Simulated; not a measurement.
# Ga2TeAs2: one candidate of a structure search

Aim: relax a trial structure of Ga2TeAs2 and see where it ends.

Computed with an electronic-structure code (DFT PBE, scalar-relativistic, plane waves, PAW, unless a step's input says otherwise).

**1. The starting structure**

The structure is hexagonal, space group P6mm (No. 183). Conventional cell: a = 5.087 Å, b = 5.087 Å, c = 5.592 Å, α = 90.00°, β = 90.00°, γ = 120.00°. Ga (site symmetry 3m) is surrounded by 1 As at 2.38 Å. Around Te (site symmetry 6mm) lie 6 As at 2.95 Å. As (site symmetry 3m) has 1 Ga at 2.38 Å as nearest neighbours.

As a file:

```
Ga Te As
1.0
     5.08699    0.00000    0.00000
    -2.54350    4.40546    0.00000
     0.00000    0.00000    5.59249
Ga Te As
2 1 2
Direct
  0.33333 0.66667 0.68198
  0.66667 0.33333 0.68198
  0.00000 0.00000 0.14882
  0.33333 0.66667 0.10722
  0.66667 0.33333 0.10722
```

Recipe of the guess: random cell by space group and Wyckoff sites (P6mm, No. 183). Lengths come from tabulated atomic sizes and are only a guess.

**2. A first look at the guess**

Input file input.yaml:

```yaml
crystal:
  lattice:
    - [5.08699137, 0.0, 0.0]
    - [-2.54349569, 4.40546376, 0.0]
    - [0.0, 0.0, 5.59248954]
  atoms:
    - { symbol: Ga, position: [0.33333333, 0.66666667, 0.68197789] }
    - { symbol: Ga, position: [0.66666667, 0.33333333, 0.68197789] }
    - { symbol: Te, position: [0.0, 0.0, 0.14882334] }
    - { symbol: As, position: [0.33333333, 0.66666667, 0.10722366] }
    - { symbol: As, position: [0.66666667, 0.33333333, 0.10722366] }
basis:
  ecutwfc: 420
kpoints:
  mp_grid: { grid: [6, 6, 4] }
hamiltonian:
  xc: pbe
scf:
  occupations: { method: gaussian, width: 0.1 }
  lower_state_search: "off"
output:
  forces: true
  stress: true
  eigenvalues: true
```

Run with:

```console
> dft run input.yaml --threads 1 --pin off --max-ram 2560MiB --backend cpu --events-out ev --progress --plain --runs-dir out
```

The program printed (excerpt; [...] marks lines left out):

```text
Warning: RAYON_NUM_THREADS=1 ignored (pool sized by the plan → 1); use --threads N
[...]
Pseudopotentials: kind: paw
Pseudopotential: Ga, paw, valence charge 13, recommended cutoff 420 eV (normal), Ga.paw
Pseudopotential: Te, paw, valence charge 16, recommended cutoff 420 eV (normal), Te.paw
Pseudopotential: As, paw, valence charge 15, recommended cutoff 420 eV (normal), As.paw
Functional definition: PBE
[...]
Crystal: 5 atoms, lattice volume = 125.331 Å³
Basis set: ecut = 420 eV, 2461 PW (Γ), exchange–correlation on 72×72×80 points (8 copies of the dense FFT grid, shifted against one another)
Bands: 44, of which v1, the nominal top of the filled ones, is band 36 counted from 1 (35 counted from 0)
[...]
SCF converged after 8 iterations
Free energy (F): -24256.152982 eV
[...]
E sigma→0 (E₀):  -24256.145708 eV
Entropy (-TS):   -0.014548 eV (-2.910 meV/atom)
Fermi energy:    8.393599 eV
[...]
--- Forces (eV/Å), atoms counted from 1 ---
  atom   1  Ga     0.00000000     0.00000000    -1.55894080
  atom   2  Ga     0.00000000    -0.00000000    -1.55894080
  atom   3  Te    -0.00000000    -0.00000000     0.05688421
  atom   4  As    -0.00000000     0.00000000     1.53057356
  atom   5  As    -0.00000000    -0.00000000     1.53057356
[...]
--- Stress (GPa, compression-positive) ---
        2.000307      -0.000000      -0.000000
       -0.000000       2.000307      -0.000000
       -0.000000      -0.000000       5.200110
  P = ⅓ Tr σ = 3.0669 GPa (30.669 kbar)
--- Band table (eV; the first three rows and the last of 21) ---
[...]
```

Wall time 9.4 s (1 thread of Intel Xeon Platinum 8375C at 2.90GHz (Ice Lake), shared host); peak memory 0.47 GiB.

The probe gives pressure 3.1 GPa, largest force 1.56 eV/Å, gap on this mesh none (metal). A guess like this is first relaxed loosely on the coarse mesh.

(Part 1 of 3 ends here.)
